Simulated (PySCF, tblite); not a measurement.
# SiHBr3: Lewis adducts

What do calculations give for the Lewis adducts of SiHBr3 (`Br[SiH](Br)Br`)?

Programs: tblite 0.8.0 and PySCF 2.14.0, with routines of our own; each step states its level. All values are computed. Atoms count from 0.

## 1. The starting structure

5 atoms, charge 0, multiplicity 1; geometry from: start built from the parent or by distance geometry.

## 2. Geometry optimisation with GFN2-xTB

The job: settings as JSON, then the geometry in Å.

```
{"job": {"kind": "relax", "xc": "GFN2-xTB", "basis": "xTB"}, "charge": 0, "multiplicity": 1}
Br     1.973700    -0.819800    -0.600700
Si    -0.010300    -0.015400     0.140100
Br    -1.682100    -1.309700    -0.560100
Br    -0.279800     2.085100    -0.660900
H      0.015700     0.065500     1.647300
```

The run is started by

```sh
> OMP_NUM_THREADS=1 python redox_run.py task.json out
```

This one command runs all jobs of the session in turn.

The log of the run:

```text
step      E/eV     max force
  0    -397.62194    1.167
  1    -397.66164    0.816
  2    -397.70547    0.785
  3    -397.71403    0.250
  4    -397.71700    0.121
  5    -397.71750    0.048
  6    -397.71760    0.037
  7    -397.71774    0.040
  8    -397.71783    0.050
  9    -397.71799    0.050
 10    -397.71806    0.026
 11    -397.71808    0.006
```

Relaxation path:

```tsv
step	energy from step 0 (eV)	largest force (eV/Å)
0	0.0000	1.1666
1	-0.0397	0.8158
2	-0.0835	0.7846
3	-0.0921	0.2500
4	-0.0951	0.1213
5	-0.0956	0.0484
6	-0.0957	0.0373
7	-0.0958	0.0396
8	-0.0959	0.0503
9	-0.0960	0.0498
10	-0.0961	0.0265
11	-0.0961	0.0061
```

Close pairs (by a distance rule), those that changed most:

```tsv
bond	before (Å)	after (Å)	change (Å)
Si1–H4	1.510	1.440	-0.069
Br0–Si1	2.265	2.207	-0.058
Si1–Br3	2.264	2.207	-0.057
Si1–Br2	2.227	2.207	-0.020
```

The end geometry stands in the next job.

## 3. Vibrational analysis with GFN2-xTB

The job: settings as JSON, then the geometry in Å.

```
{"job": {"kind": "ir", "xc": "GFN2-xTB", "basis": "xTB"}, "charge": 0, "multiplicity": 1}
Br     1.918344    -0.804928    -0.585131
Si     0.004370     0.006385     0.156530
Br    -1.641704    -1.283692    -0.547760
Br    -0.277064     2.039938    -0.654300
H      0.013299     0.048002     1.596290
```

The log of the run:

```text
mode    cm-1     km/mol
  1      87.8     11.74
  2      87.9     11.72
  3     137.3     26.45
  4     340.3     40.56
  5     465.6      5.23
  6     466.1      5.34
  7     640.4    480.78
  8     640.9    478.33
  9    2443.9    154.45
ZPE 31.762  H(298)-E 50.429  G(298)-E -54.583 kJ/mol  S 352.21 J/(mol K)
```

The strongest bands and the atoms that carry them (share of the mass-weighted mode):

```tsv
cm⁻¹	km/mol	atoms
88	11.7	Br3 36 %, Br2 32 %, Br0 26 %
88	11.7	Br0 36 %, Br2 30 %, Br3 26 %
137	26.4	Si1 26 %, Br0 24 %, Br2 24 %, Br3 24 %
340	40.6	Si1 60 %, Br3 13 %, Br0 13 %, Br2 13 %
466	5.3	Si1 75 %, Br2 14 %
640	480.8	H4 94 %
641	478.3	H4 94 %
2444	154.4	H4 97 %
```

## 4. Geometry optimisation at PBE0-D3(BJ)/ma-def2-SVP

The job: settings as JSON, then the geometry in Å.

```
{"job": {"xc": "PBE0", "basis": "ma-def2-SVP", "d3": "d3bj", "grid": 1, "kind": "geom"}, "charge": 0, "multiplicity": 1}
Br     1.918344    -0.804928    -0.585131
Si     0.004370     0.006385     0.156530
Br    -1.641704    -1.283692    -0.547760
Br    -0.277064     2.039938    -0.654300
H      0.013299     0.048002     1.596290
```

The log of the run:

```text
step   0  E = -8010.67366274  max force = 0.017272
step   1  E = -8010.67423247  max force = 0.002036
step   2  E = -8010.67429293  max force = 0.003526
step   3  E = -8010.67428857  max force = 0.001018
step   4  E = -8010.67429595  max force = 0.000570
step   5  E = -8010.67429761  max force = 0.000250
optimisation converged
```

It took 50 s on 1 thread of Arm Neoverse V2, shared host; peak memory 0.6 GiB.

Along the way:

```tsv
step	energy from step 0 (eV)	largest force component (eV/Å)
0	0.0000	0.8882
1	-0.0155	0.1047
2	-0.0171	0.1813
3	-0.0170	0.0523
4	-0.0172	0.0293
5	-0.0173	0.0129
```

Close pairs (by a distance rule), those that changed most:

```tsv
bond	before (Å)	after (Å)	change (Å)
Si1–H4	1.440	1.479	+0.038
Si1–Br3	2.207	2.210	+0.003
Br0–Si1	2.207	2.209	+0.002
Si1–Br2	2.207	2.208	+0.002
```

The end geometry stands in the next job.

```tsv
at the end point	value
point group (found at 0.08 Å tolerance)	C3v
rotational constants (GHz, main isotopes)	0.952, 0.941, 0.489
dipole moment (D)	0.83
```

## 5. Single point (SiHBr₃): wB97X-D3(BJ)/ma-def2-TZVP

Geometry: PBE0-D3(BJ)/ma-def2-SVP.

The job: settings as JSON, then the geometry in Å.

```
{"job": {"kind": "sp", "xc": "wB97X", "basis": "ma-def2-TZVP", "d3": "d3bj", "grid": 2}, "charge": 0, "multiplicity": 1}
Br     2.022802    -0.578983    -0.544102
Si     0.001698     0.004054     0.130073
Br    -1.479024    -1.461778    -0.601882
Br    -0.509586     2.017877    -0.623943
H     -0.023565     0.026858     1.608254
```

The log of the run:

```text
coarse grid: 30880 points
cycle   1  E = -8012.4194296396  dE = -2.760e+00  |g| = 5.935e-01  |ddm| = 2.156e+00
cycle   2  E = -8012.4442393808  dE = -2.481e-02  |g| = 4.555e-01  |ddm| = 7.837e-01
cycle   3  E = -8012.4912304236  dE = -4.699e-02  |g| = 6.852e-02  |ddm| = 3.754e-01
cycle   4  E = -8012.4920111682  dE = -7.807e-04  |g| = 1.534e-02  |ddm| = 4.909e-02
cycle   5  E = -8012.4920915179  dE = -8.035e-05  |g| = 3.389e-03  |ddm| = 2.341e-02
cycle   6  E = -8012.4920974431  dE = -5.925e-06  |g| = 8.442e-04  |ddm| = 6.783e-03
final grid: 56520 points
cycle   7  E = -8012.4920899545  dE = -4.079e-07  |g| = 5.028e-04  |ddm| = 1.834e-03
cycle   8  E = -8012.4920900281  dE = -7.361e-08  |g| = 3.431e-04  |ddm| = 7.480e-04
cycle   9  E = -8012.4920900488  dE = -2.067e-08  |g| = 6.499e-05  |ddm| = 2.564e-04
cycle  10  E = -8012.4920900542  dE = -5.357e-09  |g| = 3.053e-05  |ddm| = 2.567e-04
converged SCF energy = -8012.4920900542
```

Run time: 11 s. Hardware: 1 thread of Arm Neoverse V2, shared host; peak memory 0.83 GiB.

## 6. Relaxing the molecule with GFN2-xTB

This step treats SiH2Br3−, `Br[SiH2-](Br)Br`.

The job: settings as JSON, then the geometry in Å.

```
{"job": {"kind": "relax", "xc": "GFN2-xTB", "basis": "xTB"}, "charge": -1, "multiplicity": 1}
Br     2.039000    -0.585100    -0.549400
Si    -0.009000     0.012700     0.107100
Br    -1.461600    -1.469400    -0.598700
Br    -0.512100     2.032500    -0.644500
H     -0.026800     0.023000     1.619600
H      0.139400     0.079800    -1.370800
```

The log of the run:

```text
step      E/eV     max force
  0    -416.12451    4.736
  1    -416.94971    3.445
  2    -418.34296    1.582
  3    -418.64107    1.578
  4    -418.78445    1.315
  5    -418.86904    0.792
  6    -418.93857    0.831
  7    -419.01280    0.891
  8    -419.08300    0.829
  9    -419.10478    0.730
 10    -419.12283    0.348
 11    -419.12872    0.097
 12    -419.12967    0.056
 13    -419.12979    0.041
 14    -419.12989    0.025
 15    -419.12996    0.018
 16    -419.12999    0.012
 17    -419.13001    0.013
 18    -419.13002    0.009
```

Along the way:

```tsv
step	energy from step 0 (eV)	largest force (eV/Å)
0	0.0000	4.7360
1	-0.8252	3.4447
2	-2.2185	1.5817
3	-2.5166	1.5784
4	-2.6599	1.3146
5	-2.7445	0.7924
6	-2.8141	0.8309
7	-2.8883	0.8905
8	-2.9585	0.8294
9	-2.9803	0.7303
10	-2.9983	0.3479
11	-3.0042	0.0971
12	-3.0052	0.0563
13	-3.0053	0.0407
14	-3.0054	0.0252
15	-3.0054	0.0182
16	-3.0055	0.0124
17	-3.0055	0.0128
18	-3.0055	0.0094
```

Distances of close pairs at the start and the end, largest changes first:

```tsv
bond	before (Å)	after (Å)	change (Å)
Si1–Br2	2.192	2.354	+0.162
Si1–Br3	2.213	2.369	+0.156
Br0–Si1	2.232	2.366	+0.134
Si1–H4	1.513	1.469	-0.044
Si1–H5	1.487	1.469	-0.018
```

The next job starts from the end point, and lists it.

## 7. Infrared spectrum with GFN2-xTB

The job: settings as JSON, then the geometry in Å.

```
{"job": {"kind": "ir", "xc": "GFN2-xTB", "basis": "xTB"}, "charge": -1, "multiplicity": 1}
Br     2.294686    -0.669160    -0.162646
Si     0.033192     0.022160    -0.239141
Br    -1.639970    -1.633436    -0.287399
Br    -0.604051     2.303806    -0.270106
H     -0.005598     0.040819     1.229152
H      0.090666     0.029299    -1.706651
```

The log of the run:

```text
mode    cm-1     km/mol
  1      22.6      0.70
  2      31.4      0.72
  3     160.4      0.05
  4     241.6     56.83
  5     324.6     42.14
  6     328.7     37.31
  7     890.1      0.06
  8     921.2      0.04
  9     956.7    948.62
 10     983.2    993.03
 11    2136.3      0.09
 12    2208.4    243.19
ZPE 55.059  H(298)-E 75.101  G(298)-E -35.515 kJ/mol  S 371.01 J/(mol K)
```

Which atoms move in the most intense modes:

```tsv
cm⁻¹	km/mol	atoms
23	0.7	Br3 34 %, Br0 33 %, Br2 27 %
31	0.7	Br2 38 %, Br0 30 %, Br3 28 %
242	56.8	Si1 83 %
325	42.1	Si1 84 %
329	37.3	Si1 83 %, Br2 11 %
957	948.6	H4 49 %, H5 49 %
983	993.0	H5 49 %, H4 48 %
2208	243.2	H5 48 %, H4 45 %
```

## 8. Relaxing the molecule at PBE0-D3(BJ)/ma-def2-SVP

This step treats SiH₂Br₃−, `Br[SiH2-](Br)Br`.

Settings changed since step 7:

```diff
@@ -1,2 +1,2 @@
-{"job": {"kind": "ir", "xc": "GFN2-xTB", "basis": "xTB"}, "charge": -1, "multiplicity": 1}
+{"job": {"xc": "PBE0", "basis": "ma-def2-SVP", "d3": "d3bj", "grid": 1, "kind": "geom"}, "charge": -1, "multiplicity": 1}
 Br     2.294686    -0.669160    -0.162646
```

The log of the run:

```text
step   0  E = -8011.33332407  max force = 0.006972
step   1  E = -8011.33409413  max force = 0.000937
step   2  E = -8011.33408776  max force = 0.000637
step   3  E = -8011.33409461  max force = 0.000476
step   4  E = -8011.33410696  max force = 0.000298
optimisation converged
```

It took 45 s on 1 thread of Arm Neoverse V2, shared host; peak memory 0.64 GiB.

Relaxation path:

```tsv
step	energy from step 0 (eV)	largest force component (eV/Å)
0	0.0000	0.3585
1	-0.0210	0.0482
2	-0.0208	0.0328
3	-0.0210	0.0245
4	-0.0213	0.0153
```

Close pairs (by a distance rule), those that changed most:

```tsv
bond	before (Å)	after (Å)	change (Å)
Br0–Si1	2.366	2.417	+0.051
Si1–Br3	2.369	2.417	+0.048
Si1–H5	1.469	1.485	+0.017
Si1–H4	1.469	1.485	+0.016
Si1–Br2	2.354	2.346	-0.009
```

The final coordinates are the input of the step that follows.

```tsv
at the end point	value
point group (found at 0.08 Å tolerance)	C2v
rotational constants (GHz, main isotopes)	0.839, 0.664, 0.373
```

## 9. Single point (SiH2Br3−): wB97X-D3(BJ)/ma-def2-TZVP

Geometry: PBE0-D3(BJ)/ma-def2-SVP.

The job: settings as JSON, then the geometry in Å.

```
{"job": {"kind": "sp", "xc": "wB97X", "basis": "ma-def2-TZVP", "d3": "d3bj", "grid": 2}, "charge": -1, "multiplicity": 1}
Br     2.314947    -0.793759    -0.239783
Si     0.042290     0.029503    -0.239121
Br    -1.617022    -1.628376    -0.241507
Br    -0.781284     2.301509    -0.236940
H      0.109067     0.093168     1.243327
H      0.107195     0.096313    -1.721454
```

The log of the run:

```text
coarse grid: 33352 points
cycle   1  E = -8013.0979317807  dE = -3.266e+00  |g| = 5.012e-01  |ddm| = 2.070e+00
cycle   2  E = -8013.1307244414  dE = -3.279e-02  |g| = 2.906e-01  |ddm| = 7.279e-01
cycle   3  E = -8013.1511352829  dE = -2.041e-02  |g| = 7.285e-02  |ddm| = 2.989e-01
cycle   4  E = -8013.1522723134  dE = -1.137e-03  |g| = 1.152e-02  |ddm| = 5.572e-02
cycle   5  E = -8013.1523575302  dE = -8.522e-05  |g| = 4.193e-03  |ddm| = 3.389e-02
cycle   6  E = -8013.1523642613  dE = -6.731e-06  |g| = 1.324e-03  |ddm| = 8.210e-03
final grid: 61896 points
cycle   7  E = -8013.1522582723  dE = -1.103e-06  |g| = 8.514e-04  |ddm| = 3.302e-03
cycle   8  E = -8013.1522584944  dE = -2.221e-07  |g| = 6.329e-04  |ddm| = 1.637e-03
cycle   9  E = -8013.1522585470  dE = -5.258e-08  |g| = 1.190e-04  |ddm| = 4.566e-04
cycle  10  E = -8013.1522585703  dE = -2.330e-08  |g| = 2.855e-05  |ddm| = 7.389e-04
cycle  11  E = -8013.1522585707  dE = -3.674e-10  |g| = 7.554e-06  |ddm| = 5.979e-05
converged SCF energy = -8013.1522585707
```

It took 13 s on 1 thread of Arm Neoverse V2, shared host; peak memory 0.89 GiB.

## 10. Single point (SiH2Br3−): wB97X-D3(BJ)/ma-def2-TZVP in diethylether

Geometry: PBE0-D3(BJ)/ma-def2-SVP.

The job: settings as JSON, then the geometry in Å.

```
{"job": {"kind": "sp", "xc": "wB97X", "basis": "ma-def2-TZVP", "d3": "d3bj", "grid": 2, "solvent": "diethylether"}, "charge": -1, "multiplicity": 1}
Br     2.314947    -0.793759    -0.239783
Si     0.042290     0.029503    -0.239121
Br    -1.617022    -1.628376    -0.241507
Br    -0.781284     2.301509    -0.236940
H      0.109067     0.093168     1.243327
H      0.107195     0.096313    -1.721454
```

The log of the run:

```text
final grid: 61896 points
cycle   1  E = -8013.2057824273  dE = -2.530e-04  |g| = 8.897e-03  |ddm| = 9.019e-02
cycle   2  E = -8013.2058077623  dE = -2.534e-05  |g| = 5.233e-03  |ddm| = 2.668e-02
cycle   3  E = -8013.2058155014  dE = -7.739e-06  |g| = 9.403e-04  |ddm| = 6.456e-03
cycle   4  E = -8013.2058161252  dE = -6.238e-07  |g| = 3.944e-04  |ddm| = 4.429e-03
cycle   5  E = -8013.2058161637  dE = -3.852e-08  |g| = 9.794e-05  |ddm| = 8.080e-04
cycle   6  E = -8013.2058161677  dE = -3.962e-09  |g| = 2.435e-05  |ddm| = 2.264e-04
converged SCF energy = -8013.2058161677
```

Run time: 9.4 s. Hardware: 1 thread of Arm Neoverse V2, shared host; peak memory 1 GiB.

## 11. Single point (SiHBr₃): wB97X-D3(BJ)/ma-def2-TZVP in diethylether

Geometry: PBE0-D3(BJ)/ma-def2-SVP.

The job: settings as JSON, then the geometry in Å.

```
{"job": {"kind": "sp", "xc": "wB97X", "basis": "ma-def2-TZVP", "d3": "d3bj", "grid": 2, "solvent": "diethylether"}, "charge": 0, "multiplicity": 1}
Br     2.022802    -0.578983    -0.544102
Si     0.001698     0.004054     0.130073
Br    -1.479024    -1.461778    -0.601882
Br    -0.509586     2.017877    -0.623943
H     -0.023565     0.026858     1.608254
```

The log of the run:

```text
final grid: 56520 points
cycle   1  E = -8012.4932376832  dE = -7.301e-05  |g| = 4.677e-03  |ddm| = 3.080e-02
cycle   2  E = -8012.4932451356  dE = -7.452e-06  |g| = 3.050e-03  |ddm| = 1.203e-02
cycle   3  E = -8012.4932476108  dE = -2.475e-06  |g| = 8.048e-04  |ddm| = 3.263e-03
cycle   4  E = -8012.4932479301  dE = -3.193e-07  |g| = 2.332e-04  |ddm| = 2.304e-03
cycle   5  E = -8012.4932479622  dE = -3.205e-08  |g| = 3.848e-05  |ddm| = 8.851e-04
cycle   6  E = -8012.4932479628  dE = -6.476e-10  |g| = 1.533e-05  |ddm| = 7.987e-05
converged SCF energy = -8012.4932479628
```

It took 8.5 s on 1 thread of Arm Neoverse V2, shared host; peak memory 0.95 GiB.

## 12. Single point (H−): wB97X-D3(BJ)/aug-cc-pVQZ in diethylether

Geometry: atom.

The job: settings as JSON, then the geometry in Å.

```
{"job": {"kind": "sp", "xc": "wB97X", "basis": "aug-cc-pVQZ", "d3": "d3bj", "grid": 2, "solvent": "diethylether"}, "charge": -1, "multiplicity": 1}
H      0.000000     0.000000     0.000000
```

The log of the run:

```text
final grid: 5376 points
cycle   1  E = -0.6303008722  dE = -1.605e-02  |g| = 5.137e-02  |ddm| = 4.605e-01
cycle   2  E = -0.6327739088  dE = -2.473e-03  |g| = 1.889e-02  |ddm| = 2.127e-01
cycle   3  E = -0.6333184573  dE = -5.445e-04  |g| = 2.214e-03  |ddm| = 1.329e-01
cycle   4  E = -0.6333283695  dE = -9.912e-06  |g| = 4.706e-05  |ddm| = 2.049e-02
cycle   5  E = -0.6333283730  dE = -3.572e-09  |g| = 6.272e-06  |ddm| = 4.877e-04
converged SCF energy = -0.6333283730
```

It took 0.05 s on 1 thread of Arm Neoverse V2, shared host.

## 13. Relaxing the molecule with GFN2-xTB

This step treats Br3FHSi−, `F[SiH-](Br)(Br)Br`.

The job: settings as JSON, then the geometry in Å.

```
{"job": {"kind": "relax", "xc": "GFN2-xTB", "basis": "xTB"}, "charge": -1, "multiplicity": 1}
Br     2.039000    -0.585100    -0.549400
Si    -0.009000     0.012700     0.107100
Br    -1.461600    -1.469400    -0.598700
Br    -0.512100     2.032500    -0.644500
H     -0.026800     0.023000     1.619600
F      0.165300     0.093300    -1.631700
```

The log of the run:

```text
step      E/eV     max force
  0    -532.43238    4.415
  1    -533.22206    3.396
  2    -534.64577    1.733
  3    -534.93452    1.763
  4    -535.09704    1.723
  5    -535.21379    1.422
  6    -535.34529    0.637
  7    -535.37679    0.455
  8    -535.40124    0.565
  9    -535.41208    0.424
 10    -535.42502    0.231
 11    -535.42740    0.135
 12    -535.42792    0.063
 13    -535.42800    0.025
 14    -535.42803    0.021
 15    -535.42806    0.027
 16    -535.42810    0.031
 17    -535.42813    0.023
 18    -535.42815    0.019
 19    -535.42817    0.024
 20    -535.42821    0.036
 21    -535.42827    0.043
 22    -535.42835    0.040
 23    -535.42844    0.039
 24    -535.42854    0.049
 25    -535.42866    0.054
 26    -535.42875    0.038
 27    -535.42880    0.022
 28    -535.42883    0.019
 29    -535.42885    0.026
 30    -535.42888    0.024
 31    -535.42889    0.010
 32    -535.42889    0.002
```

Relaxation path:

```tsv
step	energy from step 0 (eV)	largest force (eV/Å)
0	0.0000	4.4153
1	-0.7897	3.3956
2	-2.2134	1.7327
3	-2.5021	1.7627
4	-2.6647	1.7228
5	-2.7814	1.4219
6	-2.9129	0.6371
7	-2.9444	0.4546
8	-2.9689	0.5651
9	-2.9797	0.4245
10	-2.9926	0.2306
11	-2.9950	0.1348
12	-2.9955	0.0627
13	-2.9956	0.0255
14	-2.9957	0.0214
15	-2.9957	0.0270
16	-2.9957	0.0310
17	-2.9958	0.0230
18	-2.9958	0.0186
19	-2.9958	0.0244
20	-2.9958	0.0362
21	-2.9959	0.0426
22	-2.9960	0.0398
23	-2.9961	0.0394
24	-2.9962	0.0491
25	-2.9963	0.0545
26	-2.9964	0.0381
27	-2.9964	0.0218
28	-2.9964	0.0190
29	-2.9965	0.0262
30	-2.9965	0.0236
31	-2.9965	0.0100
32	-2.9965	0.0020
```

Close pairs (by a distance rule), those that changed most:

```tsv
bond	before (Å)	after (Å)	change (Å)
Si1–Br2	2.192	2.335	+0.143
Si1–Br3	2.213	2.334	+0.121
Si1–F5	1.749	1.636	-0.114
Br0–Si1	2.232	2.335	+0.103
Si1–H4	1.513	1.470	-0.042
```

The final coordinates are the input of the step that follows.

## 14. Harmonic vibrations with GFN2-xTB

The job: settings as JSON, then the geometry in Å.

```
{"job": {"kind": "ir", "xc": "GFN2-xTB", "basis": "xTB"}, "charge": -1, "multiplicity": 1}
Br     2.280231    -0.607804    -0.176741
Si     0.031494     0.017576    -0.249112
Br    -1.635854    -1.614809    -0.325084
Br    -0.551462     2.277821    -0.283422
H     -0.023403     0.016854     1.220347
F      0.093908     0.017385    -1.883639
```

The log of the run:

```text
mode    cm-1     km/mol
  1      34.2      0.99
  2      34.6      1.03
  3     172.9      0.22
  4     215.7     25.45
  5     240.3     18.26
  6     240.6     18.15
  7     362.5    104.39
  8     362.7    103.81
  9     705.5    120.95
 10     969.3    560.88
 11     971.0    558.33
 12    2147.3    152.83
ZPE 38.618  H(298)-E 61.046  G(298)-E -52.492 kJ/mol  S 380.81 J/(mol K)
```

The strongest bands and the atoms that carry them (share of the mass-weighted mode):

```tsv
cm⁻¹	km/mol	atoms
216	25.4	Si1 47 %, F5 34 %
240	18.3	F5 73 %, Br3 15 %
362	104.4	Si1 83 %
363	103.8	Si1 83 %
706	121.0	F5 58 %, Si1 40 %
969	560.9	H4 98 %
971	558.3	H4 98 %
2147	152.8	H4 97 %
```

## 15. Relaxing the molecule at PBE0-D3(BJ)/ma-def2-SVP

This step treats Br₃FHSi−, `F[SiH-](Br)(Br)Br`.

Settings changed since step 14:

```diff
@@ -1,2 +1,2 @@
-{"job": {"kind": "ir", "xc": "GFN2-xTB", "basis": "xTB"}, "charge": -1, "multiplicity": 1}
+{"job": {"xc": "PBE0", "basis": "ma-def2-SVP", "d3": "d3bj", "grid": 1, "kind": "geom"}, "charge": -1, "multiplicity": 1}
 Br     2.280231    -0.607804    -0.176741
```

The log of the run:

```text
step   0  E = -8110.47809069  max force = 0.018807
step   1  E = -8110.47885587  max force = 0.004412
step   2  E = -8110.47891860  max force = 0.000986
step   3  E = -8110.47892310  max force = 0.001485
step   4  E = -8110.47892118  max force = 0.000082
optimisation converged
```

It took 60 s on 1 thread of Arm Neoverse V2, shared host; peak memory 0.74 GiB.

The steps of the relaxation:

```tsv
step	energy from step 0 (eV)	largest force component (eV/Å)
0	0.0000	0.9671
1	-0.0208	0.2269
2	-0.0225	0.0507
3	-0.0227	0.0764
4	-0.0226	0.0042
```

Close pairs (by a distance rule), those that changed most:

```tsv
bond	before (Å)	after (Å)	change (Å)
Si1–F5	1.636	1.668	+0.033
Si1–H4	1.470	1.491	+0.020
Si1–Br3	2.334	2.349	+0.015
Br0–Si1	2.335	2.349	+0.014
Si1–Br2	2.335	2.331	-0.004
```

The end geometry stands in the next job.

```tsv
at the end point	value
point group (found at 0.08 Å tolerance)	Cs
rotational constants (GHz, main isotopes)	0.746, 0.696, 0.389
```

## 16. Single point (Br₃FHSi−): wB97X-D3(BJ)/ma-def2-TZVP

Geometry: PBE0-D3(BJ)/ma-def2-SVP.

The job: settings as JSON, then the geometry in Å.

```
{"job": {"kind": "sp", "xc": "wB97X", "basis": "ma-def2-TZVP", "d3": "d3bj", "grid": 2}, "charge": -1, "multiplicity": 1}
Br     2.290372    -0.647040    -0.258302
Si     0.038951     0.024664    -0.253444
Br    -1.608642    -1.623891    -0.242560
Br    -0.632928     2.275972    -0.259278
H      0.060192     0.046583     1.237220
F      0.050029     0.035152    -1.921871
```

The log of the run:

```text
coarse grid: 36184 points
cycle   1  E = -8112.4189856851  dE = -3.026e+00  |g| = 7.493e-01  |ddm| = 2.233e+00
cycle   2  E = -8112.4261711971  dE = -7.186e-03  |g| = 7.804e-01  |ddm| = 8.765e-01
cycle   3  E = -8112.5140067859  dE = -8.784e-02  |g| = 9.519e-02  |ddm| = 3.897e-01
cycle   4  E = -8112.5152751039  dE = -1.268e-03  |g| = 2.245e-02  |ddm| = 7.078e-02
cycle   5  E = -8112.5154167472  dE = -1.416e-04  |g| = 9.361e-03  |ddm| = 3.052e-02
cycle   6  E = -8112.5154484065  dE = -3.166e-05  |g| = 1.941e-03  |ddm| = 1.635e-02
cycle   7  E = -8112.5154504955  dE = -2.089e-06  |g| = 8.712e-04  |ddm| = 5.599e-03
final grid: 68128 points
cycle   8  E = -8112.5153358892  dE = -3.162e-07  |g| = 7.040e-04  |ddm| = 1.997e-03
cycle   9  E = -8112.5153359398  dE = -5.051e-08  |g| = 6.511e-04  |ddm| = 1.037e-03
cycle  10  E = -8112.5153359873  dE = -4.750e-08  |g| = 8.886e-05  |ddm| = 3.345e-04
cycle  11  E = -8112.5153359919  dE = -4.695e-09  |g| = 5.573e-05  |ddm| = 2.115e-04
converged SCF energy = -8112.5153359919
```

Wall time 18 s (1 thread of Arm Neoverse V2, shared host); peak memory 1.1 GiB.

(Continued in part 2 of 3.)
